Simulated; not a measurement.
# Cd4Se3S: a trial structure relaxed, part 3 of 4

Where does this trial cell of Cd4Se3S go when cell and atoms are let free?

DFT PBE, scalar-relativistic, plane waves, PAW.

## (4) Final relaxation

The end of the coarse run is made exact in the group found at a tolerance of 0.06 Å and reduced to its primitive cell.

The input, input.yaml:

```yaml
crystal:
  lattice:
    - [6.1393109861, 0.0, 0.0]
    - [0.0, 6.1393109861, 0.0]
    - [0.0, 0.0, 6.1393109861]
  atoms:
    - { symbol: Cd, position: [0.2562018384, 0.7437981616, 0.2562018384] }
    - { symbol: Cd, position: [0.2562018384, 0.2562018384, 0.7437981616] }
    - { symbol: Cd, position: [0.7437981616, 0.7437981616, 0.7437981616] }
    - { symbol: Cd, position: [0.7437981616, 0.2562018384, 0.2562018384] }
    - { symbol: Se, position: [0.5, 0.0, 0.0] }
    - { symbol: Se, position: [0.0, 0.0, 0.5] }
    - { symbol: Se, position: [0.0, 0.5, 0.0] }
    - { symbol: S, position: [0.5, 0.5, 0.5] }
basis:
  ecutwfc: 420
kpoints:
  mp_grid: { grid: [6, 6, 6] }
hamiltonian:
  xc: pbe
scf:
  occupations: { method: gaussian, width: 0.02 }
output:
  forces: true
  stress: true
  eigenvalues: true
  write_density: true
  write_potential: true
  elf: true
  volumetric_format: npy
relax:
  adjacent_minimum: "off"
  f_tol: 0.01
  max_steps: 80
  cell: { stress_tol: 0.05 }
```

Launch:

```
dft run input.yaml --threads 1 --pin off --max-ram 2560MiB --backend cpu --events-out ev --progress --plain --runs-dir out
```

The program printed:

```text
Warning: RAYON_NUM_THREADS=1 ignored (pool sized by the plan → 1); use --threads N
Engine: dft, x86_64-unknown-linux-gnu
Pseudopotentials: kind: paw
Pseudopotential: Cd, paw, valence charge 20, recommended cutoff 420 eV (normal), Cd.paw
Pseudopotential: Se, paw, valence charge 16, recommended cutoff 420 eV (normal), Se.paw
Pseudopotential: S, paw, valence charge 6, recommended cutoff 420 eV (normal), S.paw
Functional definition: PBE
  parameter kappa = 0.804
  parameter beta = 0.06672455060314922
  exchange = pbe_x(kappa = kappa, mu = beta*pi^2/3)
  correlation = pbe_c(beta = beta)
Crystal: 8 atoms, lattice volume = 231.398 Å³
Basis set: ecut = 420 eV, 4553 PW (Γ), exchange–correlation on 90×90×90 points (8 copies of the dense FFT grid, shifted against one another)
Bands: 81, of which v1, the nominal top of the filled ones, is band 67 counted from 1 (66 counted from 0)
Symmetry: 24 space group operations
Space group: P-43m (ITA 215), of the structure as read, at distance tolerance 6.1e-5 Å
k-points: 20 of 216 (time reversal used)
Non-local potential: Cd, projectors of the file, l = 0: 3, l = 1: 2, l = 2: 2, l = 3: 1
Non-local potential: Se, projectors of the file, l = 0: 2, l = 1: 2, l = 2: 3, l = 3: 1
Non-local potential: S, projectors of the file, l = 0: 2, l = 1: 2, l = 2: 2
PAW form: soft (Blöchl's): semilocal exchange-correlation on the pseudo side does not see the compensation charge
PAW one-centre angular grid: Cd, 590 points (default); XC on 64 Gauss nodes
PAW one-centre angular grid: Se, 590 points (default); XC on 64 Gauss nodes
PAW one-centre angular grid: S, 110 points (default); XC on 64 Gauss nodes
Initial density: superposition of atomic densities (neutral atoms: chi_scale 0, normalization atom), corrected by the library's trained network
Initial wavefunctions: pseudopotential atomic-orbital guess
Functional: x = pbe(κ = 0.804, μ = 0.2195149727645171), c = pbe(β = 0.06672455060314922)
SCF iter   1: F=—  HF=-50332.181453 eV  |F-HF|=—  |Δ(HF+E_count)|=         —  Δρ=1.01e-3  dr2=4.94e-3  ethr=1.77e-3  ⟨swp⟩=6.0  Hψ=5728  notcnv=0  defer=9
preconditioner: auto → Resta (q_TF=auto, 2.491 Å⁻¹)  ε∞=4.2  [insulator: Δε(μ)=0.573 eV  Ē_g=11.620 eV  σ=0.020 eV  W_gap=1.00  n_scr=56 (ndim 8)  ℏωp=20.7 eV  f_vac=0.203  D(μ)=0.00/eV (n_scr^D=0)  ε∞_Penn≈4.2]
SCF iter   2: F=—  HF=-50332.183111 eV  |F-HF|=—  |Δ(HF+E_count)|=   1.66e-3  Δρ=5.21e-4  dr2=1.20e-3  ethr=3.68e-6  ⟨swp⟩=2.0  Hψ=2684  notcnv=0  defer=160
SCF iter   3: F=—  HF=-50332.183216 eV  |F-HF|=—  |Δ(HF+E_count)|=   1.05e-4  Δρ=1.96e-4  dr2=9.86e-5  ethr=8.99e-7  ⟨swp⟩=2.0  Hψ=2528  notcnv=0  defer=160
SCF iter   4: F=—  HF=-50332.183080 eV  |F-HF|=—  |Δ(HF+E_count)|=   1.36e-4  Δρ=9.99e-5  dr2=2.90e-5  ethr=7.36e-8  ⟨swp⟩=2.0  Hψ=2458  notcnv=0  defer=160
SCF iter   5: F=—  HF=-50332.183137 eV  |F-HF|=—  |Δ(HF+E_count)|=   5.70e-5  Δρ=3.82e-5  dr2=4.23e-6  ethr=2.17e-8  ⟨swp⟩=2.0  Hψ=2176  notcnv=0  defer=160
SCF iter   6: F=—  HF=-50332.183139 eV  |F-HF|=—  |Δ(HF+E_count)|=   2.43e-6  Δρ=1.17e-5  dr2=2.73e-7  ethr=3.16e-9  ⟨swp⟩=2.0  Hψ=2176  notcnv=0  defer=160
SCF iter   7: F=-50332.183140 eV  HF=-50332.183140 eV  |F-HF|=2.68e-8  |Δ(HF+E_count)|=   5.17e-7  Δρ=6.17e-6  dr2=7.16e-8  ethr=7.46e-11  ⟨swp⟩=12.8  Hψ=11486  notcnv=0
SCF 1 converged in 7 iterations: F = -50332.183140 eV  dr2 = 7.16e-8
  Residual-converged pass: ⟨swp⟩=1.1  Hψ=1701  notcnv=0  max |occ|·‖R‖ = 6.9e-9 eV (tolerance 1.0e-8 eV)  dr2=7.16e-8  dr2_onsite=3.84e-8  max |Δocc| = 1.8e-104
relax step   1: F+E_penalty+E_count = -50332.18313957 eV  Δ(F+E_penalty+E_count) = +0.000e0 eV  max|allowed force component| = 6.518e-3 eV/Å  Δτ_max = 0.0000 Å  P = -0.257 GPa  Ω = 231.398 Å³  (7 SCF iters, dr2 threshold 1.00e-7 eV, accepted)
Crystal: 8 atoms, lattice volume = 229.510 Å³
Basis set: ecut = 420 eV, 4457 PW (Γ), exchange–correlation on 90×90×90 points (8 copies of the dense FFT grid, shifted against one another)
Initial density: handed on by an earlier stage of this run
Initial wavefunctions: those handed on with the density
iter 1 solved again at ethr=6.85e-7 eV; its pass at ethr=3.10e-3 eV (dr2=9.18e-4 eV) is discarded
SCF iter   1: F=—  HF=-50332.184623 eV  |F-HF|=—  |Δ(HF+E_count)|=         —  Δρ=3.61e-4  dr2=3.76e-4  ethr=6.85e-7  ⟨swp⟩=2.1  Hψ=6699  notcnv=0
preconditioner: auto → Resta (q_TF=auto, 2.494 Å⁻¹)  ε∞=4.2  [insulator: Δε(μ)=0.605 eV  Ē_g=11.649 eV  σ=0.020 eV  W_gap=1.00  n_scr=56 (ndim 8)  ℏωp=20.8 eV  f_vac=0.200  D(μ)=0.00/eV (n_scr^D=0)  ε∞_Penn≈4.2]
SCF iter   2: F=—  HF=-50332.184523 eV  |F-HF|=—  |Δ(HF+E_count)|=   1.00e-4  Δρ=1.79e-4  dr2=7.08e-5  ethr=2.81e-7  ⟨swp⟩=2.0  Hψ=1828  notcnv=0
SCF iter   3: F=—  HF=-50332.184281 eV  |F-HF|=—  |Δ(HF+E_count)|=   2.42e-4  Δρ=5.48e-5  dr2=1.12e-5  ethr=5.29e-8  ⟨swp⟩=3.0  Hψ=2729  notcnv=0
SCF iter   4: F=—  HF=-50332.184283 eV  |F-HF|=—  |Δ(HF+E_count)|=   1.63e-6  Δρ=1.75e-5  dr2=1.61e-6  ethr=8.34e-9  ⟨swp⟩=2.0  Hψ=2639  notcnv=0
SCF iter   5: F=—  HF=-50332.184283 eV  |F-HF|=—  |Δ(HF+E_count)|=   8.65e-7  Δρ=8.12e-6  dr2=1.66e-7  ethr=1.20e-9  ⟨swp⟩=2.0  Hψ=2640  notcnv=0
SCF iter   6: F=-50332.184284 eV  HF=-50332.184284 eV  |F-HF|=5.18e-8  |Δ(HF+E_count)|=   3.31e-7  Δρ=2.95e-6  dr2=2.42e-8  ethr=1.23e-10  ⟨swp⟩=8.8  Hψ=9921  notcnv=0
SCF 2 converged in 6 iterations: F = -50332.184284 eV  dr2 = 2.42e-8
relax step   2: F+E_penalty+E_count = -50332.18428380 eV  Δ(F+E_penalty+E_count) = -1.144e-3 eV  max|allowed force component| = 1.006e-2 eV/Å  Δτ_max = 0.0036 Å  P = +0.126 GPa  Ω = 229.510 Å³  energy of the carried Pulay correction = +3.956e-4 eV  (6 SCF iters, dr2 threshold 1.65e-7 eV, accepted)
Crystal: 8 atoms, lattice volume = 230.114 Å³
iter 1 solved again at ethr=9.58e-8 eV; its pass at ethr=3.10e-3 eV (dr2=1.28e-4 eV) is discarded
SCF iter   1: F=—  HF=-50332.184687 eV  |F-HF|=—  |Δ(HF+E_count)|=         —  Δρ=1.99e-4  dr2=8.19e-5  ethr=9.58e-8  ⟨swp⟩=3.0  Hψ=6299  notcnv=0
preconditioner: auto → Resta (q_TF=auto, 2.493 Å⁻¹)  ε∞=4.2  [insulator: Δε(μ)=0.602 eV  Ē_g=11.635 eV  σ=0.020 eV  W_gap=1.00  n_scr=56 (ndim 8)  ℏωp=20.8 eV  f_vac=0.202  D(μ)=0.00/eV (n_scr^D=0)  ε∞_Penn≈4.2]
SCF iter   2: F=—  HF=-50332.184517 eV  |F-HF|=—  |Δ(HF+E_count)|=   1.70e-4  Δρ=9.50e-5  dr2=1.47e-5  ethr=6.11e-8  ⟨swp⟩=2.9  Hψ=2382  notcnv=0
SCF iter   3: F=—  HF=-50332.184471 eV  |F-HF|=—  |Δ(HF+E_count)|=   4.62e-5  Δρ=2.56e-5  dr2=2.15e-6  ethr=1.10e-8  ⟨swp⟩=2.1  Hψ=2262  notcnv=0
SCF iter   4: F=—  HF=-50332.184471 eV  |F-HF|=—  |Δ(HF+E_count)|=   1.10e-7  Δρ=8.40e-6  dr2=3.43e-7  ethr=1.61e-9  ⟨swp⟩=2.0  Hψ=2638  notcnv=0
SCF iter   5: F=-50332.184471 eV  HF=-50332.184471 eV  |F-HF|=4.75e-8  |Δ(HF+E_count)|=   6.00e-8  Δρ=3.65e-6  dr2=3.46e-8  ethr=2.96e-11  ⟨swp⟩=5.2  Hψ=9205  notcnv=0
SCF 3 converged in 5 iterations: F = -50332.184471 eV  dr2 = 3.46e-8
relax step   3: F+E_penalty+E_count = -50332.18447080 eV  Δ(F+E_penalty+E_count) = -1.870e-4 eV  max|allowed force component| = 8.305e-4 eV/Å  Δτ_max = 0.0024 Å  P = +0.000 GPa  Ω = 230.114 Å³  energy of the carried Pulay correction = +2.684e-4 eV  (5 SCF iters, dr2 threshold 3.96e-8 eV, accepted)
Initial wavefunctions: pseudopotential atomic-orbital guess (no wavefunctions were taken with the density)
iter 1 solved again at ethr=7.77e-8 eV; its pass at ethr=3.10e-3 eV (dr2=1.04e-4 eV) is discarded
SCF iter   1: F=—  HF=-50332.184424 eV  |F-HF|=—  |Δ(HF+E_count)|=         —  Δρ=9.76e-6  dr2=6.71e-8  ethr=7.77e-8  ⟨swp⟩=3.2  Hψ=9957  notcnv=0
preconditioner: auto → Resta (q_TF=auto, 2.493 Å⁻¹)  ε∞=4.2  [insulator: Δε(μ)=0.601 eV  Ē_g=11.635 eV  σ=0.020 eV  W_gap=1.00  n_scr=56 (ndim 8)  ℏωp=20.8 eV  f_vac=0.200  D(μ)=0.00/eV (n_scr^D=0)  ε∞_Penn≈4.2]
SCF iter   2: F=—  HF=-50332.184241 eV  |F-HF|=—  |Δ(HF+E_count)|=   1.83e-4  Δρ=4.79e-6  dr2=2.99e-8  ethr=5.01e-11  ⟨swp⟩=2.0  Hψ=2960  notcnv=0
SCF iter   3: F=—  HF=-50332.184241 eV  |F-HF|=—  |Δ(HF+E_count)|=   2.99e-8  Δρ=1.64e-6  dr2=7.65e-9  ethr=2.23e-11  ⟨swp⟩=2.0  Hψ=1966  notcnv=0
SCF iter   4: F=—  HF=-50332.184241 eV  |F-HF|=—  |Δ(HF+E_count)|=   1.07e-8  Δρ=5.70e-7  dr2=1.46e-9  ethr=5.71e-12  ⟨swp⟩=2.1  Hψ=2309  notcnv=0
SCF iter   5: F=—  HF=-50332.184241 eV  |F-HF|=—  |Δ(HF+E_count)|=   2.37e-9  Δρ=2.54e-7  dr2=2.37e-10  ethr=1.09e-12  ⟨swp⟩=2.0  Hψ=2340  notcnv=0
SCF iter   6: F=-50332.184241 eV  HF=-50332.184241 eV  |F-HF|=1.46e-11  |Δ(HF+E_count)|=  2.76e-10  Δρ=5.11e-8  dr2=9.02e-12  ethr=1.00e-12  ⟨swp⟩=6.0  Hψ=6720  notcnv=0
SCF 4 converged in 6 iterations: F = -50332.184241 eV  dr2 = 9.02e-12
relax step   4: F+E_penalty+E_count = -50332.18424099 eV  Δ(F+E_penalty+E_count) = +2.298e-4 eV  max|allowed force component| = 8.401e-4 eV/Å  Δτ_max = 0.0000 Å  P = +0.001 GPa  Ω = 230.114 Å³  stress off target by 6.37e-4 GPa  SCF on the basis re-selected at this cell (its energy is not comparable with the rows above)  (6 SCF iters)
basis re-selected at this cell: Δ(F+E_penalty+E_count) = +2.298e-4 eV, ΔP = +0.000 GPa vs the last step (what re-selecting the basis moved, of the pressure what is left beyond the Pulay correction that the steps carried, after the strain that the cell walked since its last selection, with what the two solves' SCF thresholds leave and, on support functions, any second-order correction that the steps lacked; it is no measure of the basis error at this ecutwfc). This SCF's stress stands 6.37e-4 GPa from its target on what of the cell is left free (relax.cell.stress_tol is 5.00e-2 GPa) and its largest allowed force component is 8.40e-4 eV/Å (relax.f_tol is 1.00e-2 eV/Å): within both
SCF converged after 6 iterations
Free energy (F): -50332.184241 eV
Harris-Foulkes:  -50332.184241 eV  (|F-HF|=1.46e-11)
Internal energy: -50332.184241 eV  (E = F + TS)
E sigma→0 (E₀):  -50332.184241 eV
Fermi energy:    6.928987 eV
--- Per-component energies (eV) ---
  E_band       = -3259.185165
  E_kinetic    = 2479.104336
  E_local      = -23762.602103  (includes V_loc(G=0)·N_el)
  E_nonlocal   = -1624.326334
  E_hartree    = 11212.544564
  E_xc         = -1114.937898
  E_vxc        = -1266.030567  (∫ρ·V_xc dr)
  E_paw        = -22668.516168  (= ΣΔE_a)
  E_vpaw       = -1510.417871  (= ΣTr[D̂ρ^β])
  E_aug_tail   = -0.001740  (compensation charges beyond the density's cutoff)
  E_ewald      = -14853.448899
  E_smearing   = -0.000000  (= −TS)
  E_closure    = 0.000000  (closes the sum)
  Σ components = -50332.184241   (vs F -50332.184241, Δ=0.00e0)
--- Forces (eV/Å), atoms counted from 1 ---
  atom   1  Cd    -0.00084010     0.00084010    -0.00084010
  atom   2  Cd    -0.00084010    -0.00084010     0.00084010
  atom   3  Cd     0.00084010     0.00084010     0.00084010
  atom   4  Cd     0.00084010    -0.00084010    -0.00084010
  atom   5  Se     0.00000000     0.00000000     0.00000000
  atom   6  Se     0.00000000     0.00000000     0.00000000
  atom   7  Se     0.00000000     0.00000000     0.00000000
  atom   8  S      0.00000000     0.00000000     0.00000000
  max |Σ_I F_I| component: 7.48e-18 eV/Å
--- Stress (GPa, compression-positive) ---
        0.000637       0.000000       0.000000
        0.000000       0.000637       0.000000
        0.000000       0.000000       0.000637
  P = ⅓ Tr σ = 0.0006 GPa (0.006 kbar)
--- Band table (eV; the first three rows and the last of 20) ---
  k-point 0: bands = ["-94.8454", "-94.8454", "-94.8454", "-94.8454", "-55.9201", "-55.9201", "-55.9200", "-55.9200", "-55.9200", "-55.9199", "-55.9199", "-55.9199", "-55.9041", "-55.9039", "-55.9039", "-55.9039", "-39.8620", "-39.8620", "-39.8620", "-39.8589", "-39.8589", "-39.8588", "-39.8510", "-39.8510", "-39.8510", "-39.8509", "-39.8509", "-39.8509", "-39.8447", "-39.8446", "-39.8446", "-5.6311", "-5.1932", "-5.1932", "-5.1542", "-1.1001", "-1.1001", "-1.1001", "-0.9223", "-0.9223", "-0.9223", "-0.8677", "-0.8677", "-0.8677", "-0.8492", "-0.8492", "-0.8492", "-0.7600", "-0.7600", "-0.7039", "-0.7039", "-0.7039", "-0.4461", "-0.4461", "-0.3838", "2.7990", "2.7990", "2.7990", "4.8427", "4.8427", "4.8427", "5.0111", "5.0111", "5.0111", "6.6281", "6.6281", "6.6281", "7.2292", "9.8476", "9.8476", "10.1536", "10.4518", "10.4518", "10.4518", "12.7040", "12.7040", "12.7040", "15.3701", "15.3701", "15.3701", "16.5262"]
  k-point 1: bands = ["-94.8454", "-94.8454", "-94.8454", "-94.8454", "-55.9201", "-55.9201", "-55.9200", "-55.9200", "-55.9200", "-55.9199", "-55.9199", "-55.9199", "-55.9041", "-55.9039", "-55.9039", "-55.9039", "-39.8620", "-39.8620", "-39.8620", "-39.8589", "-39.8589", "-39.8588", "-39.8510", "-39.8510", "-39.8510", "-39.8509", "-39.8509", "-39.8509", "-39.8447", "-39.8446", "-39.8446", "-5.6011", "-5.2169", "-5.1934", "-5.1602", "-1.0861", "-1.0861", "-1.0821", "-0.9242", "-0.9242", "-0.9180", "-0.8887", "-0.8790", "-0.8790", "-0.8654", "-0.8429", "-0.8429", "-0.7647", "-0.7563", "-0.7112", "-0.7112", "-0.7077", "-0.5077", "-0.4122", "-0.3702", "2.8210", "2.8210", "2.9924", "4.7648", "4.8047", "4.8047", "4.9148", "5.0529", "5.0529", "5.9126", "6.4885", "6.4885", "8.0003", "9.9850", "10.1845", "10.4084", "10.4860", "10.6764", "10.6764", "12.3555", "12.9091", "12.9091", "14.9769", "15.1309", "15.1309", "15.7482"]
  k-point 2: bands = ["-94.8454", "-94.8454", "-94.8454", "-94.8454", "-55.9201", "-55.9201", "-55.9200", "-55.9200", "-55.9200", "-55.9200", "-55.9199", "-55.9199", "-55.9041", "-55.9039", "-55.9039", "-55.9039", "-39.8620", "-39.8620", "-39.8620", "-39.8589", "-39.8589", "-39.8588", "-39.8510", "-39.8510", "-39.8510", "-39.8509", "-39.8509", "-39.8509", "-39.8447", "-39.8446", "-39.8446", "-5.5193", "-5.2942", "-5.1939", "-5.1643", "-1.0468", "-1.0468", "-1.0268", "-0.9319", "-0.9319", "-0.9236", "-0.9195", "-0.9195", "-0.9164", "-0.8896", "-0.8137", "-0.8137", "-0.7756", "-0.7465", "-0.7318", "-0.7318", "-0.7176", "-0.6593", "-0.3507", "-0.3227", "2.8694", "2.8694", "3.4958", "4.6036", "4.6513", "4.6513", "4.7377", "5.0571", "5.2903", "5.2903", "6.1421", "6.1421", "8.9922", "10.1671", "10.5704", "11.0626", "11.1803", "11.1852", "11.1852", "11.6717", "13.4636", "13.4636", "14.0600", "14.2171", "14.6004", "14.6004"]
  k-point 19: bands = ["-94.8454", "-94.8454", "-94.8454", "-94.8454", "-55.9201", "-55.9201", "-55.9201", "-55.9199", "-55.9199", "-55.9199", "-55.9199", "-55.9199", "-55.9041", "-55.9039", "-55.9039", "-55.9039", "-39.8620", "-39.8620", "-39.8620", "-39.8589", "-39.8589", "-39.8589", "-39.8510", "-39.8510", "-39.8510", "-39.8509", "-39.8509", "-39.8509", "-39.8446", "-39.8446", "-39.8446", "-5.3021", "-5.3021", "-5.3021", "-5.2454", "-1.0228", "-1.0228", "-1.0228", "-1.0143", "-1.0143", "-1.0143", "-0.9973", "-0.9973", "-0.7398", "-0.7398", "-0.7371", "-0.7371", "-0.7371", "-0.7335", "-0.7335", "-0.7335", "-0.5037", "-0.5037", "-0.5037", "-0.4283", "2.4795", "2.4795", "2.4795", "2.6866", "5.7253", "5.7253", "5.7253", "6.0283", "6.0283", "6.0283", "6.1176", "6.1176", "8.9411", "9.1293", "9.1293", "9.1293", "13.0294", "13.0294", "13.2336", "13.2336", "13.2336", "13.2377", "13.2377", "13.2377", "13.7149", "13.7149"]
--- Relaxed structure (3 steps of the walk, 3 accepted, 1 SCFs on fresh bases) ---
  F+E_penalty+E_count = -50332.18424099 eV   max|allowed force component| = 8.401e-4 eV/Å   (the final SCF, on the basis selected at the relaxed cell)
  cell:  # Å, volume = 230.1137 Å³
    - [6.127935348946594, 6.861125426879527e-34, 6.419766481290785e-34]
    - [9.75002034346038e-34, 6.127935348946594, -3.980255218400287e-33]
    - [5.135813185032629e-34, -4.108650548026103e-33, 6.127935348946594]
  atoms:
    - { symbol: Cd, position: [0.25609561890167104, 0.7439043810983289, 0.25609561890167104] }
    - { symbol: Cd, position: [0.25609561890167104, 0.25609561890167104, 0.7439043810983289] }
    - { symbol: Cd, position: [0.7439043810983289, 0.7439043810983289, 0.7439043810983289] }
    - { symbol: Cd, position: [0.7439043810983289, 0.25609561890167104, 0.25609561890167104] }
    - { symbol: Se, position: [0.5, -4.856499338583226e-20, -2.2074996993560095e-20] }
    - { symbol: Se, position: [-3.9734994588408214e-20, -4.856499338583223e-20, 0.5] }
    - { symbol: Se, position: [-3.9734994588408334e-20, 0.5, -2.207499699356011e-20] }
    - { symbol: S, position: [0.5, 0.5, 0.5] }
```

Run time: 2.5 min. Hardware: 1 thread of AMD EPYC 7R43 (Zen 3), shared host; peak memory 0.68 GiB.

Relaxation path:

```
step  E - E(step 1) (eV/cell)  largest force component (eV/Å)  pressure (GPa)  volume (Å³)
   1                   0.0000                          0.0065           -0.26       231.40
   2                  -0.0011                          0.0101            0.13       229.51
   3                  -0.0013                          0.0008            0.00       230.11
   4                  -0.0011                          0.0008            0.00       230.11
```

Step 1 is the start. Step 4 repeats the geometry before it on a plane-wave basis chosen anew for that cell, so its energy need not be comparable with the rows above.

|  | before | after | change |
| --- | --- | --- | --- |
| a (Å) | 6.139 | 6.128 | -0.2 % |
| b (Å) | 6.139 | 6.128 | -0.2 % |
| c (Å) | 6.139 | 6.128 | -0.2 % |
| volume (Å³/atom) | 28.92 | 28.76 | -0.6 % |
| shortest distance (Å) | 2.592 | 2.589 | -0.1 % |
| space group (0.01 Å) | P-43m | P-43m | same |

The run keeps the 24 symmetry operations of the start, so it could not have lowered the symmetry.

Density in a lattice plane of the grid's cell (edges 6.13 and 6.13 Å, at 0.500 of the third edge), which holds Se and S.

Values in e/Å³, 12 rows by 12 columns:
```
 6.29  1.67  0.38  0.11  0.04  0.02  0.01  0.02  0.04  0.11  0.38  1.67
 0.51  0.38  0.18  0.09  0.05  0.03  0.03  0.03  0.05  0.09  0.18  0.38
 0.12  0.11  0.09  0.09  0.09  0.09  0.10  0.09  0.09  0.09  0.09  0.11
 0.03  0.04  0.05  0.09  0.17  0.35  0.48  0.35  0.17  0.09  0.05  0.04
 0.01  0.02  0.03  0.09  0.35  0.98  1.10  0.98  0.35  0.09  0.03  0.02
 0.01  0.01  0.03  0.10  0.48  1.10  0.24  1.10  0.48  0.10  0.03  0.01
 0.01  0.02  0.03  0.09  0.35  0.98  1.10  0.98  0.35  0.09  0.03  0.02
 0.03  0.04  0.05  0.09  0.17  0.35  0.48  0.35  0.17  0.09  0.05  0.04
 0.12  0.11  0.09  0.09  0.09  0.09  0.10  0.09  0.09  0.09  0.09  0.11
 0.51  0.38  0.18  0.09  0.05  0.03  0.03  0.03  0.05  0.09  0.18  0.38
 6.29  1.67  0.38  0.11  0.04  0.02  0.01  0.02  0.04  0.11  0.38  1.67
41.38  6.29  0.51  0.12  0.03  0.01  0.01  0.01  0.03  0.12  0.51  6.29
```
Columns run along the first of these edges and rows up along the second, over one cell in 12 and 12 even steps from the bottom left corner. Atoms in the plane (fractional): Se at (1.00, 1.00), S at (0.50, 0.50).

ELF in the same plane.

Ten even steps from ' ' (0.01) to '@' (0.85):
```
--++##@@%%##++::                  ::++##%%@@##++
%%%%@@@@%%**--..                  ..--**%%@@@@%%
@@@@%%%%**==::..                  ..::==**%%%%@@
%%%%##++--::..........................::--++##%%
++++==::..........::--======--::..........::==++
::::............::==**##%%##**==::............::
          ....::++%%@@@@@@@@@@%%++::....        
          ..::++%%@@@@@@%%@@@@@@%%++::..        
          ..==##@@@@@@++::++@@@@@@##==..        
          ..==##@@@@##::  ::##@@@@##==..        
          ..==##@@@@@@++::++@@@@@@##==..        
          ..::++%%@@@@@@%%@@@@@@%%++::..        
          ....::++%%@@@@@@@@@@%%++::....        
::::............::==**##%%##**==::............::
++++==::..........::--======--::..........::==++
%%%%##++--::..........................::--++##%%
@@@@%%%%**==::..                  ..::==**%%%%@@
%%%%@@@@%%**--..                  ..--**%%@@@@%%
--++##@@%%##++::                  ::++##%%@@##++
..::**@@%%##++::..              ..::++##%%@@**::
```
Columns run along the first of these edges and rows up along the second, over one cell in 24 and 20 even steps from the bottom left corner. Atoms in the plane (fractional): Se at (1.00, 1.00), S at (0.50, 0.50).

Both are smooth fields of the valence electrons: close to the nuclei they are not physical.

Maxima of ELF outside the ion cores: 0.89 in the shell around S, 0.9 Å from S; 0.82 in the shell around Se, 0.9 Å from Se.

[end of part 3 of 4]
